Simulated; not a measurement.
# Sr2Cr2AsO3 (P4/nmm): the volume at zero pressure, part 2 of 3

Where does the pressure of Sr2Cr2AsO3 (P4/nmm) vanish?

DFT r²SCAN, scalar-relativistic, plane waves, PAW.

## (3) Another level, run 2

Input file input.yaml:

```yaml
crystal:
  lattice:
    - [3.9523646546, 0.0, 0.0]
    - [0.0, 3.9523646546, 0.0]
    - [0.0, 0.0, 16.001836334]
  atoms:
    - { symbol: Sr, position: [0.0, 0.5, 0.1966437267] }
    - { symbol: Sr, position: [0.5, 0.0, 0.8033562733] }
    - { symbol: Sr, position: [0.0, 0.5, 0.4147793553] }
    - { symbol: Sr, position: [0.5, 0.0, 0.5852206447] }
    - { symbol: Cr, position: [0.5, 0.0, 0.3141186169], spin: 3.0 }
    - { symbol: Cr, position: [0.0, 0.5, 0.6858813831], spin: 3.0 }
    - { symbol: Cr, position: [0.5, 0.5, 0.0], spin: 3.0 }
    - { symbol: Cr, position: [0.0, 0.0, 0.0], spin: 3.0 }
    - { symbol: As, position: [0.5, 0.0, 0.0891619096] }
    - { symbol: As, position: [0.0, 0.5, 0.9108380904] }
    - { symbol: O, position: [0.5, 0.5, 0.2961850149] }
    - { symbol: O, position: [0.0, 0.0, 0.7038149851] }
    - { symbol: O, position: [0.0, 0.0, 0.2961850149] }
    - { symbol: O, position: [0.5, 0.5, 0.7038149851] }
    - { symbol: O, position: [0.5, 0.0, 0.4318580177] }
    - { symbol: O, position: [0.0, 0.5, 0.5681419823] }
basis:
  ecutwfc: 500
  ecutrho_ratio: 4
kpoints:
  mp_grid: { grid: [8, 8, 2] }
hamiltonian:
  xc: r2scan
scf:
  occupations: { method: gaussian, width: 0.05 }
output:
  forces: true
  stress: true
  eigenvalues: true
  populations: true
magnetization:
  spin_polarized: true
relax:
  f_tol: 0.02
  max_steps: 40
  cell: { stress_tol: 0.2, fix: [volume] }
```

The run is started by

```bash
dft run input.yaml --threads 8 --pin off --max-ram 22528MiB --backend cpu --events-out ev --progress --plain --runs-dir out
```

Standard output:

```text
Warning: RAYON_NUM_THREADS=8 ignored (pool sized by the plan → 8); use --threads N
Engine: dft, aarch64-unknown-linux-gnu
Pseudopotentials: kind: paw
Pseudopotential: Sr, paw, valence charge 10, recommended cutoff 500 eV (meta_gga), Sr.paw
Pseudopotential: Cr, paw, valence charge 14, recommended cutoff 500 eV (meta_gga), Cr.paw
Pseudopotential: As, paw, valence charge 15, recommended cutoff 500 eV (meta_gga), As.paw
Pseudopotential: O, paw, valence charge 6, recommended cutoff 500 eV (meta_gga), O.paw
Functional definition: r2SCAN
  parameter k0 = 0.174
  parameter k1 = 0.065
  parameter a1 = 4.9479
  exchange = r2scan_x(k0 = k0, k1 = k1, a1 = a1)
  correlation = r2scan_c
Crystal: 16 atoms, lattice volume = 249.968 Å³
Basis set: ecut = 500 eV, 6307 PW (Γ), exchange–correlation on 120×120×480 points (64 copies of the dense FFT grid, shifted against one another)
Bands: 105, of which v1, the nominal top of the filled ones, is band 81 counted from 1 (80 counted from 0)
Symmetry: 16 space group operations
Space group: P4/nmm (ITA 129), of the structure as read, at distance tolerance 6.3e-5 Å
Magnetic group: BNS 129.411 (UNI 1071), of the structure as read, at distance tolerance 6.3e-5 Å
k-points: 30 of 128
Non-local potential: Sr, projectors of the file, l = 0: 3, l = 1: 2, l = 2: 2
Non-local potential: Cr, projectors of the file, l = 0: 3, l = 1: 2, l = 2: 3, l = 3: 1
Non-local potential: As, projectors of the file, l = 0: 2, l = 1: 2, l = 2: 3, l = 3: 1
Non-local potential: O, projectors of the file, l = 0: 2, l = 1: 2, l = 2: 1
PAW form: soft (Blöchl's): semilocal exchange-correlation on the pseudo side does not see the compensation charge
PAW frozen core: Sr, regenerated for the run's functional (the file was generated under x = pbe(κ = 0.804, μ = 0.2195149727645171), c = pbe(β = 0.06672455060314922))
PAW frozen core: Cr, regenerated for the run's functional (the file was generated under x = pbe(κ = 0.804, μ = 0.2195149727645171), c = pbe(β = 0.06672455060314922))
PAW frozen core: As, regenerated for the run's functional (the file was generated under x = pbe(κ = 0.804, μ = 0.2195149727645171), c = pbe(β = 0.06672455060314922))
PAW frozen core: O, regenerated for the run's functional (the file was generated under x = pbe(κ = 0.804, μ = 0.2195149727645171), c = pbe(β = 0.06672455060314922))
PAW one-centre angular grid: Sr, 302 points (default); XC on 160 Gauss nodes
PAW one-centre angular grid: Cr, 590 points (default); XC on 160 Gauss nodes
PAW one-centre angular grid: As, 590 points (default); XC on 160 Gauss nodes
PAW one-centre angular grid: O, 302 points (default); XC on 160 Gauss nodes
Initial density: superposition of atomic densities (chi_scale 0.1, normalization cell, long waves of neutral atoms (reshape's long-wave potential 7.26 eV rms, cloud 2.61 Å wide))
Starting moments: Σ|m| = 12 μB on 4 of 16 sites
Initial wavefunctions: pseudopotential atomic-orbital guess
Functional: x = r2scan, c = r2scan; τ floored in thin density (d = 2e-4 eV/Å³)
SCF iter   1: F=—  HF=-40912.155213 eV  |F-HF|=—  |Δ(HF+E_count)|=         —  Δρ=5.62e-2 (↑5.62e-2 ↓3.98e-2)  dr2=5.60e1  dr2_τ=1.84e-1  dr2_m=5.47e-1  M=9.348 μB ∫|m|=10.897 μB  β_m=1.00  ethr=3.10e-3  ⟨swp⟩=10.0  Hψ=31331  notcnv=0  defer=40
Mixer restart at iter 1: flushing history
preconditioner: auto → Kerker (q_TF=auto, 2.538 Å⁻¹)  [metal: Δε(μ)=0.015 eV  Ē_g=12.653 eV  σ=0.050 eV  W_gap=0.16  n_scr=76 (ndim 8)  ℏωp=23.7 eV  f_vac=0.000  D(μ)=9.27/eV (n_scr^D=84)]
spin=Collinear: Kerker preconditioning applied to the charge; magnetization (m = ρ↑ − ρ↓) channel mixes plain (no charge-response kernel on spin).
SCF iter   2: F=—  HF=-40911.565540 eV  |F-HF|=—  |Δ(HF+E_count)|=   5.90e-1  Δρ=3.08e-2 (↑2.17e-2 ↓3.08e-2)  dr2=2.20e1  dr2_τ=4.42e-2  dr2_m=2.23e-1  M=9.806 μB ∫|m|=11.179 μB  β_m=0.46  ethr=3.10e-3  ⟨swp⟩=3.1  Hψ=13017  notcnv=0  defer=802  κ⁻¹=1.0e0(r=1)
SCF iter   3: F=—  HF=-40910.005852 eV  |F-HF|=—  |Δ(HF+E_count)|=    1.56e0  Δρ=2.50e-2 (↑2.50e-2 ↓1.89e-2)  dr2=4.39e0  dr2_τ=4.49e-2  dr2_m=7.27e-1  M=10.621 μB ∫|m|=11.738 μB  β_m=1.00  ethr=3.10e-3  ⟨swp⟩=3.6  Hψ=12970  notcnv=0  defer=793  κ⁻¹=2.0e-2(r=2)
SCF iter   4: F=—  HF=-40909.943319 eV  |F-HF|=—  |Δ(HF+E_count)|=   6.25e-2  Δρ=8.85e-3 (↑6.98e-3 ↓8.85e-3)  dr2=6.82e-1  dr2_τ=1.27e-2  dr2_m=1.41e-2  M=11.246 μB ∫|m|=12.159 μB  β_m=1.00  ethr=2.71e-3  ⟨swp⟩=2.6  Hψ=12693  notcnv=0  defer=801  κ⁻¹=8.4e-3(r=3)
SCF iter   5: F=—  HF=-40910.215223 eV  |F-HF|=—  |Δ(HF+E_count)|=   2.72e-1  Δρ=5.06e-3 (↑3.98e-3 ↓5.06e-3)  dr2=2.79e-1  dr2_τ=2.74e-3  dr2_m=2.96e-3  M=11.321 μB ∫|m|=12.253 μB  β_m=1.00  ethr=4.21e-4  ⟨swp⟩=2.8  Hψ=10956  notcnv=0  defer=804  κ⁻¹=4.7e-3(r=4)
SCF iter   6: F=—  HF=-40910.386057 eV  |F-HF|=—  |Δ(HF+E_count)|=         —  Δρ=2.98e-3 (↑2.98e-3 ↓2.93e-3)  dr2=9.67e-2  dr2_τ=1.04e-3  dr2_m=1.48e-3  M=11.394 μB ∫|m|=12.410 μB  β_m=1.00  ethr=1.72e-4  ⟨swp⟩=3.0  Hψ=11823  notcnv=0  defer=804  κ⁻¹=4.7e-3(r=4)
SCF iter   7: F=—  HF=-40910.405247 eV  |F-HF|=—  |Δ(HF+E_count)|=   1.92e-2  Δρ=2.30e-3 (↑2.30e-3 ↓2.24e-3)  dr2=6.42e-2  dr2_τ=6.07e-4  dr2_m=2.47e-4  M=11.405 μB ∫|m|=12.441 μB  β_m=1.00  ethr=5.97e-5  ⟨swp⟩=2.0  Hψ=7014  notcnv=0  defer=801  κ⁻¹=2.3e-4(r=5)
SCF iter   8: F=—  HF=-40910.412802 eV  |F-HF|=—  |Δ(HF+E_count)|=   7.55e-3  Δρ=9.53e-4 (↑9.53e-4 ↓8.58e-4)  dr2=8.00e-3  dr2_τ=1.32e-4  dr2_m=4.34e-4  M=11.431 μB ∫|m|=12.504 μB  β_m=1.00  ethr=3.97e-5  ⟨swp⟩=2.6  Hψ=10894  notcnv=0  defer=801  κ⁻¹=1.6e-5(r=6)
SCF iter   9: F=—  HF=-40910.417170 eV  |F-HF|=—  |Δ(HF+E_count)|=   4.37e-3  Δρ=6.57e-4 (↑6.57e-4 ↓6.36e-4)  dr2=6.09e-3  dr2_τ=6.58e-5  dr2_m=1.62e-5  M=11.423 μB ∫|m|=12.486 μB  β_m=1.00  ethr=4.94e-6  ⟨swp⟩=1.6  Hψ=7527  notcnv=0  defer=796  κ⁻¹=4.8e-6(r=7)
SCF iter  10: F=—  HF=-40910.421664 eV  |F-HF|=—  |Δ(HF+E_count)|=   4.49e-3  Δρ=4.06e-4 (↑4.06e-4 ↓3.27e-4)  dr2=2.71e-3  dr2_τ=1.70e-5  dr2_m=3.56e-5  M=11.428 μB ∫|m|=12.486 μB  β_m=1.00  ethr=3.76e-6  ⟨swp⟩=2.0  Hψ=10241  notcnv=0  defer=798  κ⁻¹=1.4e-6(r=8)
SCF iter  11: F=—  HF=-40910.421601 eV  |F-HF|=—  |Δ(HF+E_count)|=   6.35e-5  Δρ=2.31e-4 (↑2.31e-4 ↓2.20e-4)  dr2=9.63e-4  dr2_τ=6.17e-6  dr2_m=1.20e-5  M=11.433 μB ∫|m|=12.488 μB  β_m=1.00  ethr=1.67e-6  ⟨swp⟩=2.0  Hψ=8696  notcnv=0  defer=798  κ⁻¹=1.8e-6(r=8)
SCF iter  12: F=—  HF=-40910.421771 eV  |F-HF|=—  |Δ(HF+E_count)|=   1.70e-4  Δρ=1.65e-4 (↑1.65e-4 ↓1.63e-4)  dr2=5.11e-4  dr2_τ=4.62e-6  dr2_m=3.72e-6  M=11.432 μB ∫|m|=12.490 μB  β_m=1.00  ethr=5.94e-7  ⟨swp⟩=2.3  Hψ=8247  notcnv=0  defer=794  κ⁻¹=6.9e-6(r=8)
SCF iter  13: F=—  HF=-40910.421838 eV  |F-HF|=—  |Δ(HF+E_count)|=   6.70e-5  Δρ=1.07e-4 (↑1.00e-4 ↓1.07e-4)  dr2=2.81e-4  dr2_τ=1.83e-6  dr2_m=2.23e-6  M=11.430 μB ∫|m|=12.489 μB  β_m=1.00  ethr=3.15e-7  ⟨swp⟩=2.0  Hψ=9455  notcnv=0  defer=794  κ⁻¹=7.1e-5(r=8)
SCF iter  14: F=—  HF=-40910.421856 eV  |F-HF|=—  |Δ(HF+E_count)|=   1.76e-5  Δρ=7.37e-5 (↑7.37e-5 ↓7.03e-5)  dr2=1.81e-4  dr2_τ=5.92e-7  dr2_m=4.07e-7  M=11.429 μB ∫|m|=12.488 μB  β_m=1.00  ethr=1.73e-7  ⟨swp⟩=1.4  Hψ=6336  notcnv=0  defer=794  κ⁻¹=8.2e-5(r=8)
SCF iter  15: F=—  HF=-40910.421855 eV  |F-HF|=—  |Δ(HF+E_count)|=   4.95e-7  Δρ=4.34e-5 (↑3.91e-5 ↓4.34e-5)  dr2=9.69e-5  dr2_τ=2.58e-7  dr2_m=5.17e-7  M=11.430 μB ∫|m|=12.488 μB  β_m=1.00  ethr=1.12e-7  ⟨swp⟩=2.3  Hψ=8963  notcnv=0  defer=794  κ⁻¹=1.6e-5(r=8)
SCF iter  16: F=—  HF=-40910.421835 eV  |F-HF|=—  |Δ(HF+E_count)|=   2.06e-5  Δρ=4.51e-5 (↑4.51e-5 ↓4.40e-5)  dr2=7.07e-5  dr2_τ=3.12e-7  dr2_m=6.83e-8  M=11.430 μB ∫|m|=12.488 μB  β_m=1.00  ethr=5.98e-8  ⟨swp⟩=1.0  Hψ=6300  notcnv=0  defer=794  κ⁻¹=4.0e-4(r=8)
SCF iter  17: F=—  HF=-40910.421810 eV  |F-HF|=—  |Δ(HF+E_count)|=   2.47e-5  Δρ=4.39e-5 (↑4.39e-5 ↓4.29e-5)  dr2=3.37e-5  dr2_τ=2.26e-7  dr2_m=2.55e-7  M=11.429 μB ∫|m|=12.487 μB  β_m=1.00  ethr=4.37e-8  ⟨swp⟩=2.1  Hψ=7700  notcnv=0  defer=794  κ⁻¹=3.2e-4(r=8)
SCF iter  18: F=—  HF=-40910.421835 eV  |F-HF|=—  |Δ(HF+E_count)|=   2.55e-5  Δρ=2.87e-5 (↑2.64e-5 ↓2.87e-5)  dr2=1.24e-5  dr2_τ=8.56e-8  dr2_m=8.86e-8  M=11.428 μB ∫|m|=12.486 μB  β_m=1.00  ethr=2.08e-8  ⟨swp⟩=2.1  Hψ=8655  notcnv=0  defer=794  κ⁻¹=2.6e-4(r=8)
SCF iter  19: F=—  HF=-40910.421841 eV  |F-HF|=—  |Δ(HF+E_count)|=   5.23e-6  Δρ=2.18e-5 (↑2.18e-5 ↓2.03e-5)  dr2=7.28e-6  dr2_τ=5.81e-8  dr2_m=1.16e-8  M=11.428 μB ∫|m|=12.486 μB  β_m=1.00  ethr=7.65e-9  ⟨swp⟩=2.1  Hψ=7219  notcnv=0  defer=794  κ⁻¹=4.9e-4(r=8)
SCF iter  20: F=—  HF=-40910.421843 eV  |F-HF|=—  |Δ(HF+E_count)|=   2.67e-6  Δρ=1.13e-5 (↑1.08e-5 ↓1.13e-5)  dr2=1.97e-6  dr2_τ=1.63e-8  dr2_m=5.72e-8  M=11.428 μB ∫|m|=12.486 μB  β_m=1.00  ethr=4.49e-9  ⟨swp⟩=2.0  Hψ=11098  notcnv=0  defer=794  κ⁻¹=3.0e-4(r=8)
SCF iter  21: F=—  HF=-40910.421843 eV  |F-HF|=—  |Δ(HF+E_count)|=   7.02e-7  Δρ=9.31e-6 (↑9.31e-6 ↓9.03e-6)  dr2=8.20e-7  dr2_τ=1.16e-8  dr2_m=3.87e-9  M=11.428 μB ∫|m|=12.487 μB  β_m=1.00  ethr=1.21e-9  ⟨swp⟩=2.0  Hψ=9581  notcnv=0  defer=794  κ⁻¹=5.2e-4(r=8)
SCF iter  22: F=—  HF=-40910.421843 eV  |F-HF|=—  |Δ(HF+E_count)|=   2.06e-8  Δρ=5.25e-6 (↑5.25e-6 ↓4.10e-6)  dr2=2.69e-7  dr2_τ=2.99e-9  dr2_m=7.92e-9  M=11.428 μB ∫|m|=12.486 μB  β_m=1.00  ethr=5.06e-10  ⟨swp⟩=2.0  Hψ=11106  notcnv=0  defer=794  κ⁻¹=4.2e-4(r=8)
SCF iter  23: F=—  HF=-40910.421843 eV  |F-HF|=—  |Δ(HF+E_count)|=   1.67e-7  Δρ=3.30e-6 (↑3.30e-6 ↓2.94e-6)  dr2=1.54e-7  dr2_τ=1.34e-9  dr2_m=1.94e-9  M=11.428 μB ∫|m|=12.486 μB  β_m=1.00  ethr=1.66e-10  ⟨swp⟩=2.0  Hψ=11044  notcnv=0  defer=794  κ⁻¹=5.5e-4(r=8)
SCF iter  24: F=—  HF=-40910.421843 eV  |F-HF|=—  |Δ(HF+E_count)|=   4.56e-8  Δρ=2.11e-6 (↑1.92e-6 ↓2.11e-6)  dr2=8.26e-8  dr2_τ=4.26e-10  dr2_m=8.94e-10  M=11.428 μB ∫|m|=12.486 μB  β_m=1.00  ethr=9.54e-11  ⟨swp⟩=2.0  Hψ=11026  notcnv=0  defer=794  κ⁻¹=2.8e-4(r=8)
SCF iter  25: F=-40910.421843 eV  HF=-40910.421843 eV  |F-HF|=7.52e-9  |Δ(HF+E_count)|=   2.40e-8  Δρ=1.54e-6 (↑1.54e-6 ↓1.40e-6)  dr2=1.20e-8  dr2_τ=4.34e-10  dr2_m=1.70e-10  M=11.428 μB ∫|m|=12.486 μB  ethr=5.10e-11  ⟨swp⟩=12.3  Hψ=31584  notcnv=0
SCF 1 converged in 25 iterations: F = -40910.421843 eV  dr2 = 1.20e-8
relax step   1: F+E_penalty+E_count = -40910.42184274 eV  Δ(F+E_penalty+E_count) = +0.000e0 eV  max|allowed force component| = 1.941e-1 eV/Å  Δτ_max = 0.0000 Å  P = -0.505 GPa  Ω = 249.968 Å³  fix = [volume]  reactions: volume -0.505 GPa  (25 SCF iters, dr2 threshold 1.00e-7 eV, accepted)
[... 26 lines left out ...]
relax step   2: F+E_penalty+E_count = -40910.40115365 eV  Δ(F+E_penalty+E_count) = +2.069e-2 eV  max|allowed force component| = 5.372e-1 eV/Å  Δτ_max = 0.0883 Å  P = +0.080 GPa  Ω = 249.968 Å³  energy of the carried Pulay correction = -6.700e-17 eV  fix = [volume]  (18 SCF iters, dr2 threshold 1.60e-6 eV, rejected (line search))
[... 47 lines left out ...]
relax step   4: F+E_penalty+E_count = -40910.43543023 eV  Δ(F+E_penalty+E_count) = -1.818e-3 eV  max|allowed force component| = 3.048e-2 eV/Å  Δτ_max = 0.0119 Å  P = -0.473 GPa  Ω = 249.968 Å³  energy of the carried Pulay correction = -1.675e-17 eV  fix = [volume]  reactions: volume -0.473 GPa  (16 SCF iters, dr2 threshold 8.47e-7 eV, accepted)
[... 33 lines left out ...]
relax step   6: F+E_penalty+E_count = -40910.43570911 eV  Δ(F+E_penalty+E_count) = -6.710e-6 eV  max|allowed force component| = 1.038e-2 eV/Å  Δτ_max = 0.0000 Å  P = -0.477 GPa  Ω = 249.968 Å³  fix = [volume]  reactions: volume -0.477 GPa  stress off target by 1.34e-2 GPa on what of the cell is left free  SCF on the basis re-selected at this cell (its energy is not comparable with the rows above)  (10 SCF iters)
[... 1 line left out ...]
an SCF from ferrimagnetic starting moments (0.00, 0.00, 0.00, 0.00, -3.00, 3.00, 3.00, 3.00, 0.00, 0.00, 0.00, 0.00, 0.00, 0.00, 0.00, 0.00 Bohr magnetons, atom by atom) was not made, so that it is not known whether that order lies lower: the deck asks for what bars it, or types moments that do (magnetization.spin_polarized, in the input reference, names some of the keys), or the run goes by scf.lower_state_search: light, the default, which as a rule tries one only behind a close that has lost an order of both signs, or on which an open d or half-filled 4f shell of a PAW file has lost a moment that was set nearer to Hund's than to what is left; or, under a Hubbard U, one that names an f shell that the input leaves bare beside given moments, or a larger moment for a shell of low spin that is given one. standard, with a start from the atoms, tries one behind each close (in a relaxation, ahead of its steps or at their end). To set out from that order, type those moments (crystal.atoms[].spin; where shells were raised to Hund's moment, beside crystal.symmetry.detect: false) under scf.lower_state_search: light. The bands of the close that named these starting moments, or of the one ahead of a search that led to it (under cold or Methfessel-Paxton smearing those of the Gaussian ahead of it) read a cost of +3.73 meV for the turn to them, carried on from a small turn (+3.73 by the pairs of d shells alone)
SCF converged after 10 iterations
Stability not checked: this state was not tested for a lower state beside it, because the mixer in use, unlike msr1, does not test its closes by its own steps (another_mixer; see scf.mixing.algorithm and scf.lower_state_search)
Magnetization: 11.4907 μB (86.7453 up, 75.2547 down)
Absolute magnetization: 12.5673 μB (∫|ρ↑−ρ↓|, with the PAW one-centre terms)
Spin contamination: 0.2721 ħ² per cell (⟨S²⟩ above its minimum at these occupations)
Per-site moments (μB) at R_I (Å): [(9.889662183418436e-5, 1.0433807623836338), (9.889662183439685e-5, 1.0433807623836349), (0.001893211864381313, 1.0060935832859519), (0.0018932118643804482, 1.0060935832859523), (2.2974706268479763, 0.7723966110091756), (2.297470626847977, 0.772396611009176), (2.531157436100103, 1.009342091754176), (2.5311574361001026, 1.009342091754176), (-0.12855514737954574, 1.0093420917541767), (-0.12855514737954563, 1.009342091754176), (0.038559759443881673, 0.8249344113206732), (0.03855975944388172, 0.8249344113206731), (0.038559759443881736, 0.8249344113206732), (0.03855975944388193, 0.8249344113206731), (0.038400235831878814, 0.7723966110091756), (0.03840023583187862, 0.772396611009176)]
Free energy (F): -40910.435709 eV
Harris-Foulkes:  -40910.435709 eV  (|F-HF|=1.46e-11)
Internal energy: -40910.432652 eV  (E = F + TS)
E sigma→0 (E₀):  -40910.434181 eV
Entropy (-TS):   -0.003057 eV (-0.191 meV/atom)
Fermi energy:    11.648040 eV
--- Per-component energies (eV) ---
  E_band       = -1741.654941
  E_kinetic    = 3625.918069
  E_local      = -17212.908705  (includes V_loc(G=0)·N_el)
  E_nonlocal   = 81.369837
  E_hartree    = 7448.189294
  E_xc         = -1798.885542
  E_vxc        = -2320.077594  (∫ρ·V_xc dr)
  E_paw        = -20339.416220  (= ΣΔE_a)
  E_vpaw       = -949.801844  (= ΣTr[D̂ρ^β])
  E_aug_tail   = 0.006824  (compensation charges beyond the density's cutoff)
  E_vtau       = 137.459362  (kinetic-family band-sum trace: ∫τ·v_τ [+ j·A + Jᵃ·Aᵃ] dr)
  E_ewald      = -12709.926293
  E_core_change = -4.779916  (= ΣΔE_core)
  E_smearing   = -0.003057  (= −TS)
  E_closure    = 0.000000  (closes the sum)
  Σ components = -40910.435709   (vs F -40910.435709, Δ=0.00e0)
--- Forces (eV/Å), atoms counted from 1 ---
  atom   1  Sr     0.00000000    -0.00000000     0.00277912
  atom   2  Sr    -0.00000000     0.00000000    -0.00277912
  atom   3  Sr    -0.00000000     0.00000000    -0.00254750
  atom   4  Sr     0.00000000    -0.00000000     0.00254750
  atom   5  Cr    -0.00000000     0.00000000    -0.01037953
  atom   6  Cr     0.00000000    -0.00000000     0.01037953
  atom   7  Cr     0.00000000     0.00000000     0.00000000
  atom   8  Cr    -0.00000000    -0.00000000    -0.00000000
  atom   9  As    -0.00000000     0.00000000    -0.00270119
  atom  10  As     0.00000000    -0.00000000     0.00270119
  atom  11  O      0.00000000     0.00000000    -0.00060561
  atom  12  O     -0.00000000    -0.00000000     0.00060561
  atom  13  O     -0.00000000    -0.00000000    -0.00060561
  atom  14  O      0.00000000     0.00000000     0.00060561
  atom  15  O      0.00000000    -0.00000000     0.00238268
  atom  16  O     -0.00000000     0.00000000    -0.00238268
  max |Σ_I F_I| component: 1.39e-17 eV/Å
--- Stress (GPa, compression-positive) ---
       -0.483799      -0.000000       0.000000
       -0.000000      -0.483799      -0.000000
        0.000000      -0.000000      -0.463642
  P = ⅓ Tr σ = -0.4771 GPa (-4.771 kbar)
--- Band table (eV; the first three rows and the last of 60) ---
[... 4 lines left out ...]
--- Relaxed structure (5 steps of the walk, 4 accepted, 1 SCFs on fresh bases) ---
  F+E_penalty+E_count = -40910.43570911 eV   max|allowed force component| = 1.038e-2 eV/Å   (the final SCF, on the basis selected at the relaxed cell)
  cell:  # Å, volume = 249.9677 Å³
    - [3.9638136919794165, 1.510472743605991e-35, 7.854457253358952e-34]
    - [1.510472743605991e-35, 3.9638136919794165, -4.979839826576001e-35]
    - [3.180013749853989e-33, -2.0161748431198037e-34, 15.909530765698278]
  atoms:
    - { symbol: Sr, position: [5.8017439699827674e-34, 0.5, 0.19839384755110534] }
    - { symbol: Sr, position: [0.5, 5.258305328267178e-35, 0.8016061524488949] }
    - { symbol: Sr, position: [1.1116100367747835e-34, 0.5, 0.4150250562794503] }
    - { symbol: Sr, position: [0.5, 4.3446450359347814e-35, 0.5849749437205499] }
    - { symbol: Cr, position: [0.5, -1.4418701488370636e-35, 0.3139744067716421] }
    - { symbol: Cr, position: [-5.7712697702561195e-34, 0.5, 0.686025593228358] }
    - { symbol: Cr, position: [0.5, 0.5, -3.048968677312539e-20] }
    - { symbol: Cr, position: [1.9689379163164124e-33, -1.910596913393006e-34, -3.048968677312539e-20] }
    - { symbol: As, position: [0.5, -1.9182107491624428e-34, 0.0901994889015888] }
    - { symbol: As, position: [8.238161931684934e-34, 0.5, 0.9098005110984114] }
    - { symbol: O, position: [0.5, 0.5, 0.29717786328000445] }
    - { symbol: O, position: [-1.6369749692104404e-33, 2.048597686714045e-34, 0.7028221367199955] }
    - { symbol: O, position: [-1.886708773395338e-33, 1.0131160220706627e-34, 0.29717786328000445] }
    - { symbol: O, position: [0.5, 0.5, 0.7028221367199955] }
    - { symbol: O, position: [0.5, 6.47651905137704e-35, 0.4316696839187637] }
    - { symbol: O, position: [4.5226235131638425e-34, 0.5, 0.5683303160812364] }
--- Löwdin populations: 16 sites ---
  site symbol       q [e]    m [muB]
     0     Sr      8.3243     0.0010
     1     Sr      8.3243     0.0010
     2     Sr      8.2753     0.0165
     3     Sr      8.2753     0.0165
     4     Cr     12.8394     2.7647
     5     Cr     12.8394     2.7647
     6     Cr     13.6310     2.9578
     7     Cr     13.6310     2.9578
     8     As     15.8569    -0.2679
     9     As     15.8569    -0.2679
    10      O      7.0819     0.0557
    11      O      7.0819     0.0557
    12      O      7.0819     0.0557
    13      O      7.0819     0.0557
    14      O      7.1095     0.0614
    15      O      7.1095     0.0614
  spilling = 0.009874 (of n_electrons = 162.000000)
```

Wall time 4.8 min (8 threads of Arm Neoverse V2, shared host); peak memory 3 GiB.

Step by step:

```tsv
step	energy from step 1 (meV/atom)	largest force component (eV/Å)	pressure (GPa)	volume (Å³/atom)
1	0.0	0.194	-0.50	15.623
2	1.3	0.537	0.08	15.623
3	-0.7	0.116	-0.61	15.623
4	-0.8	0.030	-0.47	15.623
5	-0.9	0.010	-0.48	15.623
6	-0.9	0.010	-0.48	15.623
```

Step 1 is the start. Step 2 was tried and not accepted. Step 6 repeats the geometry before it on a plane-wave basis chosen anew for the final cell, which leaves the energy as it was.

In short: volume 15.623 Å³/atom, pressure -0.48 GPa, a metal on this mesh, spin moments in the atoms' spheres Cr 2.30, 2.53; As -0.13 μB.

[end of part 2 of 3]
